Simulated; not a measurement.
# BeMo: one candidate structure, part 2 of 2

Aim: relax BeMo from this start, caesium chloride type (Pm-3m, No. 221), and see where it ends.

DFT PBE, scalar-relativistic, plane waves, PAW. Earlier steps stand in the parts before.

### Step 4. Full relaxation

The input, input.yaml:

```yaml
crystal:
  lattice:
    - [2.8861445203, 0.0, 0.0]
    - [0.0, 2.8861445203, 0.0]
    - [0.0, 0.0, 2.8861445203]
  atoms:
    - { symbol: Be, position: [0.0, 0.0, 0.0] }
    - { symbol: Mo, position: [0.5, 0.5, 0.5] }
basis:
  ecutwfc: 420
kpoints:
  mp_grid: { grid: [20, 20, 20] }
hamiltonian:
  xc: pbe
scf:
  occupations: { method: gaussian, width: 0.1 }
output:
  forces: true
  stress: true
  eigenvalues: true
relax:
  adjacent_minimum: "off"
  f_tol: 0.01
  max_steps: 80
  cell: { stress_tol: 0.05 }
```

On the command line:

```console
> dft run input.yaml --threads 1 --pin off --max-ram 2560MiB --backend cpu --events-out ev --progress --plain --runs-dir out
```

Output:

```text
Warning: RAYON_NUM_THREADS=1 ignored (pool sized by the plan → 1); use --threads N
Engine: dft, aarch64-unknown-linux-gnu
Pseudopotentials: kind: paw
Pseudopotential: Be, paw, valence charge 2, recommended cutoff 420 eV (normal), Be.paw
Pseudopotential: Mo, paw, valence charge 14, recommended cutoff 420 eV (normal), Mo.paw
Functional definition: PBE
  parameter kappa = 0.804
  parameter beta = 0.06672455060314922
  exchange = pbe_x(kappa = kappa, mu = beta*pi^2/3)
  correlation = pbe_c(beta = beta)
Crystal: 2 atoms, lattice volume = 24.041 Å³
Basis set: ecut = 420 eV, 461 PW (Γ), exchange–correlation on 40×40×40 points (8 copies of the dense FFT grid, shifted against one another)
Bands: 12, of which v1, the nominal top of the filled ones, is band 8 counted from 1 (7 counted from 0)
Symmetry: 48 space group operations
Space group: Pm-3m (ITA 221), of the structure as read, at distance tolerance 2.9e-5 Å
k-points: 286 of 8000
Non-local potential: Be, projectors of the file, l = 0: 2, l = 1: 2, l = 2: 1
Non-local potential: Mo, projectors of the file, l = 0: 3, l = 1: 2, l = 2: 2, l = 3: 1
PAW form: soft (Blöchl's): semilocal exchange-correlation on the pseudo side does not see the compensation charge
PAW one-centre angular grid: Be, 110 points (default); XC on 64 Gauss nodes
PAW one-centre angular grid: Mo, 590 points (default); XC on 64 Gauss nodes
Initial density: superposition of atomic densities (neutral atoms: chi_scale 0, normalization atom), corrected by the library's trained network
Initial wavefunctions: pseudopotential atomic-orbital guess
Functional: x = pbe(κ = 0.804, μ = 0.2195149727645171), c = pbe(β = 0.06672455060314922)
SCF iter   1: F=—  HF=-5048.370959 eV  |F-HF|=—  |Δ(HF+E_count)|=         —  Δρ=4.59e-3  dr2=5.19e-3  ethr=1.77e-3  ⟨swp⟩=5.1  Hψ=20626  notcnv=0
preconditioner: auto → none  [metal: Δε(μ)=0.004 eV  Ē_g=6.835 eV  σ=0.100 eV  W_gap=0.02  n_scr=6 (ndim 8)  ℏωp=21.4 eV  f_vac=0.000  D(μ)=2.20/eV (n_scr^D=26)  sad-step TF]
SCF iter   2: F=—  HF=-5048.369566 eV  |F-HF|=—  |Δ(HF+E_count)|=   1.39e-3  Δρ=2.11e-3  dr2=7.24e-4  ethr=3.24e-5  ⟨swp⟩=1.0  Hψ=5722  notcnv=0
SCF iter   3: F=—  HF=-5048.369445 eV  |F-HF|=—  |Δ(HF+E_count)|=   1.21e-4  Δρ=4.70e-4  dr2=5.41e-5  ethr=4.52e-6  ⟨swp⟩=1.3  Hψ=3571  notcnv=0
SCF iter   4: F=—  HF=-5048.369489 eV  |F-HF|=—  |Δ(HF+E_count)|=   4.40e-5  Δρ=5.64e-5  dr2=4.90e-7  ethr=3.38e-7  ⟨swp⟩=2.2  Hψ=4449  notcnv=0
iter 5 did not close the SCF: its close was put off for the readings that it lacked (scf_convergence_deferred on its scf_iter line)
SCF iter   5: F=-5048.369489 eV  HF=-5048.369489 eV  |F-HF|=9.16e-9  |Δ(HF+E_count)|=   9.12e-8  Δρ=9.32e-6  dr2=1.52e-8  ethr=3.06e-9  ⟨swp⟩=2.1  Hψ=5484  notcnv=0
SCF iter   6: F=-5048.369489 eV  HF=-5048.369489 eV  |F-HF|=4.31e-10  |Δ(HF+E_count)|=   3.72e-9  Δρ=2.83e-6  dr2=1.02e-9  ethr=9.49e-11  ⟨swp⟩=2.1  Hψ=11124  notcnv=0
SCF 1 converged in 6 iterations: F = -5048.369489 eV  dr2 = 1.02e-9
relax step   1: F+E_penalty+E_count = -5048.36948867 eV  Δ(F+E_penalty+E_count) = +0.000e0 eV  max|allowed force component| = 3.722e-30 eV/Å  Δτ_max = 0.0000 Å  P = -0.115 GPa  Ω = 24.041 Å³  (6 SCF iters, dr2 threshold 1.00e-7 eV, accepted)
Crystal: 2 atoms, lattice volume = 24.017 Å³
Initial density: handed on by an earlier stage of this run
Initial wavefunctions: those handed on with the density
iter 1 solved again at ethr=3.47e-8 eV; its pass at ethr=3.10e-3 eV (dr2=5.55e-6 eV) is discarded
SCF iter   1: F=—  HF=-5048.369448 eV  |F-HF|=—  |Δ(HF+E_count)|=         —  Δρ=1.17e-4  dr2=5.55e-6  ethr=3.47e-8  ⟨swp⟩=2.7  Hψ=22859  notcnv=0
preconditioner: auto → none  [metal: Δε(μ)=0.005 eV  Ē_g=6.850 eV  σ=0.100 eV  W_gap=0.03  n_scr=6 (ndim 8)  ℏωp=21.4 eV  f_vac=0.000  D(μ)=2.22/eV (n_scr^D=26)]
SCF iter   2: F=—  HF=-5048.369498 eV  |F-HF|=—  |Δ(HF+E_count)|=   4.97e-5  Δρ=6.85e-5  dr2=1.19e-6  ethr=3.47e-8  ⟨swp⟩=2.0  Hψ=4590  notcnv=0
SCF iter   3: F=—  HF=-5048.369497 eV  |F-HF|=—  |Δ(HF+E_count)|=   3.35e-7  Δρ=2.04e-5  dr2=5.65e-8  ethr=7.42e-9  ⟨swp⟩=2.6  Hψ=5235  notcnv=0
SCF iter   4: F=-5048.369497 eV  HF=-5048.369497 eV  |F-HF|=5.09e-10  |Δ(HF+E_count)|=   8.64e-9  Δρ=3.59e-6  dr2=8.76e-10  ethr=2.07e-10  ⟨swp⟩=4.0  Hψ=10309  notcnv=0
SCF 2 converged in 4 iterations: F = -5048.369497 eV  dr2 = 8.76e-10
relax step   2: F+E_penalty+E_count = -5048.36949722 eV  Δ(F+E_penalty+E_count) = -8.554e-6 eV  max|allowed force component| = 4.774e-30 eV/Å  Δτ_max = 0.0000 Å  P = +0.081 GPa  Ω = 24.017 Å³  energy of the carried Pulay correction = +5.933e-6 eV  (4 SCF iters, dr2 threshold 3.31e-8 eV, accepted)
Crystal: 2 atoms, lattice volume = 24.027 Å³
iter 1 solved again at ethr=6.21e-9 eV; its pass at ethr=3.10e-3 eV (dr2=9.94e-7 eV) is discarded
SCF iter   1: F=—  HF=-5048.369446 eV  |F-HF|=—  |Δ(HF+E_count)|=         —  Δρ=4.86e-5  dr2=9.98e-7  ethr=6.21e-9  ⟨swp⟩=2.5  Hψ=22119  notcnv=0
preconditioner: auto → none  [metal: Δε(μ)=0.005 eV  Ē_g=6.848 eV  σ=0.100 eV  W_gap=0.03  n_scr=6 (ndim 8)  ℏωp=21.4 eV  f_vac=0.000  D(μ)=2.22/eV (n_scr^D=26)]
SCF iter   2: F=—  HF=-5048.369497 eV  |F-HF|=—  |Δ(HF+E_count)|=   5.13e-5  Δρ=2.94e-5  dr2=2.45e-7  ethr=6.21e-9  ⟨swp⟩=2.0  Hψ=4590  notcnv=0
SCF iter   3: F=-5048.369497 eV  HF=-5048.369497 eV  |F-HF|=2.49e-9  |Δ(HF+E_count)|=   7.01e-8  Δρ=7.34e-6  dr2=7.35e-9  ethr=1.02e-10  ⟨swp⟩=3.0  Hψ=13433  notcnv=0
SCF 3 converged in 3 iterations: F = -5048.369497 eV  dr2 = 7.35e-9
relax step   3: F+E_penalty+E_count = -5048.36949729 eV  Δ(F+E_penalty+E_count) = -6.571e-8 eV  max|allowed force component| = 4.621e-29 eV/Å  Δτ_max = 0.0000 Å  P = +0.000 GPa  Ω = 24.027 Å³  energy of the carried Pulay correction = +3.490e-6 eV  (3 SCF iters, dr2 threshold 1.62e-8 eV, accepted)
Initial wavefunctions: pseudopotential atomic-orbital guess (no wavefunctions were taken with the density)
iter 1 solved again at ethr=4.88e-8 eV; its pass at ethr=3.10e-3 eV (dr2=7.81e-6 eV) is discarded
SCF iter   1: F=—  HF=-5048.369442 eV  |F-HF|=—  |Δ(HF+E_count)|=         —  Δρ=8.19e-6  dr2=1.11e-8  ethr=4.88e-8  ⟨swp⟩=3.3  Hψ=30487  notcnv=0
SCF iter   2: F=—  HF=-5048.369495 eV  |F-HF|=—  |Δ(HF+E_count)|=   5.22e-5  Δρ=4.21e-6  dr2=2.89e-9  ethr=6.92e-11  ⟨swp⟩=2.4  Hψ=5576  notcnv=0
SCF iter   3: F=—  HF=-5048.369495 eV  |F-HF|=—  |Δ(HF+E_count)|=  3.25e-10  Δρ=1.72e-6  dr2=6.28e-10  ethr=1.81e-11  ⟨swp⟩=2.1  Hψ=5072  notcnv=0
SCF iter   4: F=—  HF=-5048.369495 eV  |F-HF|=—  |Δ(HF+E_count)|=  6.00e-11  Δρ=5.90e-7  dr2=3.10e-11  ethr=3.93e-12  ⟨swp⟩=2.3  Hψ=4444  notcnv=0
SCF iter   5: F=-5048.369495 eV  HF=-5048.369495 eV  |F-HF|=9.09e-13  |Δ(HF+E_count)|=  1.36e-11  Δρ=8.03e-8  dr2=2.31e-12  ethr=1.00e-12  ⟨swp⟩=5.0  Hψ=12668  notcnv=0
SCF 4 converged in 5 iterations: F = -5048.369495 eV  dr2 = 2.31e-12
relax step   4: F+E_penalty+E_count = -5048.36949454 eV  Δ(F+E_penalty+E_count) = +2.742e-6 eV  max|allowed force component| = 8.480e-30 eV/Å  Δτ_max = 0.0000 Å  P = -0.000 GPa  Ω = 24.027 Å³  stress off target by 1.12e-4 GPa  SCF on the basis re-selected at this cell (its energy is not comparable with the rows above)  (5 SCF iters)
basis re-selected at this cell: Δ(F+E_penalty+E_count) = +2.742e-6 eV, ΔP = -0.000 GPa vs the last step (what re-selecting the basis moved, of the pressure what is left beyond the Pulay correction that the steps carried, after the strain that the cell walked since its last selection, with what the two solves' SCF thresholds leave and, on support functions, any second-order correction that the steps lacked; it is no measure of the basis error at this ecutwfc). This SCF's stress stands 1.12e-4 GPa from its target on what of the cell is left free (relax.cell.stress_tol is 5.00e-2 GPa) and its largest allowed force component is 8.48e-30 eV/Å (relax.f_tol is 1.00e-2 eV/Å): within both
SCF converged after 5 iterations
Free energy (F): -5048.369495 eV
Harris-Foulkes:  -5048.369495 eV  (|F-HF|=9.09e-13)
Internal energy: -5048.358408 eV  (E = F + TS)
E sigma→0 (E₀):  -5048.363951 eV
Entropy (-TS):   -0.011087 eV (-5.543 meV/atom)
Fermi energy:    15.964611 eV
--- Per-component energies (eV) ---
  E_band       = -98.458180
  E_kinetic    = 461.622250
  E_local      = -1019.077621  (includes V_loc(G=0)·N_el)
  E_nonlocal   = 148.086821
  E_hartree    = 352.951080
  E_xc         = -202.967029
  E_vxc        = -249.410070  (∫ρ·V_xc dr)
  E_paw        = -3261.048638  (= ΣΔE_a)
  E_vpaw       = -145.581798  (= ΣTr[D̂ρ^β])
  E_aug_tail   = 0.000038  (compensation charges beyond the density's cutoff)
  E_ewald      = -1527.925309
  E_smearing   = -0.011087  (= −TS)
  E_closure    = -0.000000  (closes the sum)
  Σ components = -5048.369495   (vs F -5048.369495, Δ=0.00e0)
--- Forces (eV/Å), atoms counted from 1 ---
  atom   1  Be     0.00000000     0.00000000    -0.00000000
  atom   2  Mo    -0.00000000     0.00000000    -0.00000000
  max |Σ_I F_I| component: 1.67e-29 eV/Å
--- Stress (GPa, compression-positive) ---
       -0.000112      -0.000000       0.000000
       -0.000000      -0.000112       0.000000
        0.000000       0.000000      -0.000112
  P = ⅓ Tr σ = -0.0001 GPa (-0.001 kbar)
--- Band table (eV; the first three rows and the last of 286) ---
  k-point 0: bands = ["-44.8214", "-18.6115", "-18.6115", "-18.6115", "7.6090", "12.6946", "12.6946", "18.1713", "18.1713", "18.1713", "21.6567", "21.6567"]
  k-point 1: bands = ["-44.8199", "-18.6271", "-18.6101", "-18.6101", "7.6608", "12.7125", "12.7264", "18.0241", "18.0241", "18.1781", "21.5492", "21.8357"]
  k-point 2: bands = ["-44.8155", "-18.6723", "-18.6059", "-18.6059", "7.8129", "12.7651", "12.8157", "17.6571", "17.6571", "18.1980", "21.2625", "22.2992"]
  k-point 285: bands = ["-44.6413", "-19.0600", "-19.0600", "-19.0600", "11.1988", "11.1988", "11.1988", "19.9197", "20.0896", "20.0896", "23.3387", "23.3387"]
--- Relaxed structure (3 steps of the walk, 3 accepted, 1 SCFs on fresh bases) ---
  F+E_penalty+E_count = -5048.36949454 eV   max|allowed force component| = 8.480e-30 eV/Å   (the final SCF, on the basis selected at the relaxed cell)
  cell:  # Å, volume = 24.0268 Å³
    - [2.885573253765146, 3.209883240645393e-35, -6.419766481290786e-35]
    - [3.209883240645393e-35, 2.885573253765146, 1.0030885127016853e-36]
    - [-6.419766481290786e-35, 1.0030885127016853e-36, 2.885573253765146]
  atoms:
    - { symbol: Be, position: [2.0853186782073233e-36, -1.5205448695335155e-37, -4.344413912948386e-38] }
    - { symbol: Mo, position: [0.49999999999999994, 0.49999999999999994, 0.49999999999999994] }
```

Wall time 28 s (1 thread of Arm Neoverse N1, shared host); peak memory 0.37 GiB.

Relaxation path:

```csv
step,E - E(step 1) (eV/cell),largest force component (eV/Å),pressure (GPa),volume (Å³)
1,0.0000,0.0000,-0.12,24.04
2,0.0000,0.0000,0.08,24.02
3,0.0000,0.0000,0.00,24.03
4,0.0000,0.0000,0.00,24.03
```

Step 1 is the start. Step 4 repeats the geometry before it on a plane-wave basis chosen anew for that cell, so its energy need not be comparable with the rows above.

|  | before | after | change |
| --- | --- | --- | --- |
| a (Å) | 2.886 | 2.886 | 0.0 % |
| b (Å) | 2.886 | 2.886 | 0.0 % |
| c (Å) | 2.886 | 2.886 | 0.0 % |
| volume (Å³/atom) | 12.02 | 12.01 | -0.1 % |
| shortest distance (Å) | 2.499 | 2.499 | 0.0 % |
| space group (0.01 Å) | Pm-3m | Pm-3m | same |

Forces and stress were held to the start's 48 operations: a distortion of lower symmetry was not tested.

### Step 5. Variant: ecutwfc 450 eV, chi_scale 0.3

The input, input.yaml:

```yaml
crystal:
  lattice:
    - [2.8855732538, 0.0, 0.0]
    - [0.0, 2.8855732538, 0.0]
    - [0.0, 0.0, 2.8855732538]
  atoms:
    - { symbol: Be, position: [0.0, 0.0, 0.0] }
    - { symbol: Mo, position: [0.5, 0.5, 0.5] }
basis:
  ecutwfc: "450 eV"
kpoints:
  mp_grid: { grid: [20, 20, 20] }
hamiltonian:
  xc: pbe
scf:
  occupations: { method: gaussian, width: 0.1 }
  initial_density: { chi_scale: 0.3 }
output:
  forces: true
  eigenvalues: true
  stress: true
```

On the command line:

```console
> dft run input.yaml --threads 1 --pin off --max-ram 2560MiB --backend cpu --events-out ev --progress --plain --runs-dir out
```

Output:

```text
Warning: RAYON_NUM_THREADS=1 ignored (pool sized by the plan → 1); use --threads N
Engine: dft, aarch64-unknown-linux-gnu
Pseudopotentials: kind: paw
Pseudopotential: Be, paw, valence charge 2, recommended cutoff 420 eV (normal), Be.paw
Pseudopotential: Mo, paw, valence charge 14, recommended cutoff 420 eV (normal), Mo.paw
Functional definition: PBE
  parameter kappa = 0.804
  parameter beta = 0.06672455060314922
  exchange = pbe_x(kappa = kappa, mu = beta*pi^2/3)
  correlation = pbe_c(beta = beta)
Crystal: 2 atoms, lattice volume = 24.027 Å³
Basis set: ecut = 450 eV, 485 PW (Γ), exchange–correlation on 40×40×40 points (8 copies of the dense FFT grid, shifted against one another)
Bands: 12, of which v1, the nominal top of the filled ones, is band 8 counted from 1 (7 counted from 0)
Symmetry: 48 space group operations
Space group: Pm-3m (ITA 221), of the structure as read, at distance tolerance 2.9e-5 Å
k-points: 286 of 8000
Non-local potential: Be, projectors of the file, l = 0: 2, l = 1: 2, l = 2: 1
Non-local potential: Mo, projectors of the file, l = 0: 3, l = 1: 2, l = 2: 2, l = 3: 1
PAW form: soft (Blöchl's): semilocal exchange-correlation on the pseudo side does not see the compensation charge
PAW one-centre angular grid: Be, 110 points (default); XC on 64 Gauss nodes
PAW one-centre angular grid: Mo, 590 points (default); XC on 64 Gauss nodes
Initial density: superposition of atomic densities (chi_scale 0.3, normalization cell, long waves kept (reshape's long-wave potential 0.00 eV rms))
Initial wavefunctions: pseudopotential atomic-orbital guess
Functional: x = pbe(κ = 0.804, μ = 0.2195149727645171), c = pbe(β = 0.06672455060314922)
SCF iter   1: F=—  HF=-5050.269405 eV  |F-HF|=—  |Δ(HF+E_count)|=         —  Δρ=1.29e-1  dr2=6.35e0  ethr=3.10e-3  ⟨swp⟩=5.2  Hψ=20336  notcnv=0
preconditioner: auto → none  [metal: Δε(μ)=0.017 eV  Ē_g=7.234 eV  σ=0.100 eV  W_gap=0.10  n_scr=6 (ndim 8)  ℏωp=21.4 eV  f_vac=0.000  D(μ)=1.48/eV (n_scr^D=18)  sad-step TF]
SCF iter   2: F=—  HF=-5048.621910 eV  |F-HF|=—  |Δ(HF+E_count)|=    1.65e0  Δρ=5.27e-2  dr2=9.43e-1  ethr=3.10e-3  ⟨swp⟩=2.5  Hψ=8685  notcnv=0  defer=53
SCF iter   3: F=—  HF=-5048.367609 eV  |F-HF|=—  |Δ(HF+E_count)|=   2.54e-1  Δρ=7.51e-3  dr2=5.69e-3  ethr=3.10e-3  ⟨swp⟩=2.4  Hψ=6573  notcnv=0  defer=53
SCF iter   4: F=—  HF=-5048.370033 eV  |F-HF|=—  |Δ(HF+E_count)|=   2.42e-3  Δρ=9.06e-4  dr2=1.80e-4  ethr=3.56e-5  ⟨swp⟩=2.3  Hψ=6146  notcnv=0  defer=53
SCF iter   5: F=—  HF=-5048.369989 eV  |F-HF|=—  |Δ(HF+E_count)|=   4.41e-5  Δρ=1.36e-4  dr2=1.84e-6  ethr=1.12e-6  ⟨swp⟩=2.0  Hψ=5676  notcnv=0  defer=53
SCF iter   6: F=—  HF=-5048.370050 eV  |F-HF|=—  |Δ(HF+E_count)|=   6.15e-5  Δρ=2.35e-5  dr2=5.37e-8  ethr=6.25e-10  ⟨swp⟩=6.7  Hψ=17179  notcnv=0
SCF iter   7: F=-5048.370050 eV  HF=-5048.370050 eV  |F-HF|=1.25e-9  |Δ(HF+E_count)|=   7.05e-9  Δρ=2.54e-6  dr2=1.62e-9  ethr=3.35e-10  ⟨swp⟩=2.1  Hψ=10974  notcnv=0
SCF 1 converged in 7 iterations: F = -5048.370050 eV  dr2 = 1.62e-9
SCF converged after 7 iterations
Free energy (F): -5048.370050 eV
Harris-Foulkes:  -5048.370050 eV  (|F-HF|=1.25e-9)
Internal energy: -5048.358963 eV  (E = F + TS)
E sigma→0 (E₀):  -5048.364507 eV
Entropy (-TS):   -0.011087 eV (-5.543 meV/atom)
Fermi energy:    15.964606 eV
--- Per-component energies (eV) ---
  E_band       = -98.461551
  E_kinetic    = 461.623504
  E_local      = -1019.073771  (includes V_loc(G=0)·N_el)
  E_nonlocal   = 148.085582
  E_hartree    = 352.947659
  E_xc         = -202.967869
  E_vxc        = -249.410988  (∫ρ·V_xc dr)
  E_paw        = -3261.048771  (= ΣΔE_a)
  E_vpaw       = -145.582572  (= ΣTr[D̂ρ^β])
  E_aug_tail   = 0.000011  (compensation charges beyond the density's cutoff)
  E_ewald      = -1527.925309
  E_smearing   = -0.011087  (= −TS)
  E_closure    = -0.000000  (closes the sum)
  Σ components = -5048.370050   (vs F -5048.370050, Δ=0.00e0)
--- Forces (eV/Å), atoms counted from 1 ---
  atom   1  Be    -0.00000000     0.00000000     0.00000000
  atom   2  Mo     0.00000000    -0.00000000    -0.00000000
  max |Σ_I F_I| component: 8.31e-29 eV/Å
--- Stress (GPa, compression-positive) ---
        0.000500      -0.000000       0.000000
        0.000000       0.000500      -0.000000
        0.000000       0.000000       0.000500
  P = ⅓ Tr σ = 0.0005 GPa (0.005 kbar)
--- Band table (eV; the first three rows and the last of 286) ---
  k-point 0: bands = ["-44.8222", "-18.6117", "-18.6117", "-18.6117", "7.6089", "12.6946", "12.6946", "18.1714", "18.1714", "18.1714", "21.6566", "21.6566"]
  k-point 1: bands = ["-44.8207", "-18.6273", "-18.6103", "-18.6103", "7.6607", "12.7125", "12.7264", "18.0241", "18.0241", "18.1782", "21.5491", "21.8357"]
  k-point 2: bands = ["-44.8163", "-18.6725", "-18.6062", "-18.6062", "7.8128", "12.7651", "12.8157", "17.6572", "17.6572", "18.1981", "21.2624", "22.2991"]
  k-point 285: bands = ["-44.6420", "-19.0603", "-19.0603", "-19.0603", "11.1988", "11.1988", "11.1988", "19.9198", "20.0897", "20.0897", "23.3384", "23.3384"]
```

Run time: 8.5 s. Hardware: 1 thread of Arm Neoverse N1, shared host; peak memory 0.34 GiB.

| run | ending | energy change | pressure (GPa) | gap (eV) | force (eV/Å) | cycles | time |
| --- | --- | --- | --- | --- | --- | --- | --- |
| step 4 | converged | 0 | 0.0 | 0.00 | 0.00 | - | 28 s |
| variant | converged | -0.3 meV/atom | 0.0 | 0.00 | 0.00 | 7 | 8.5 s |

Changing the cutoff and start leaves the energy as it was (-0.3 meV/atom).

### Step 6. Results

What follows sums up all 2 parts. Changes of volume or cell count from the first structure of part 1.

Formation energies count from the elements, computed with the same settings in runs not shown here.

```
                          quantity                                                                      value
                              cell  a = 2.886 Å, b = 2.886 Å, c = 2.886 Å, α = 90.00°, β = 90.00°, γ = 90.00°
                       space group                                                            Pm-3m (No. 221)
                            volume                                                              12.01 Å³/atom
                   gap on the mesh                                                               none (metal)
formation energy from the elements                                                             +0.212 eV/atom
```

The space group stayed Pm-3m, and from the first guess the volume went from 11.45 to 12.01 Å³/atom. The formation energy of +0.21 eV/atom is positive, so the elements lie lower than this structure; another structure of the compound can lie lower.
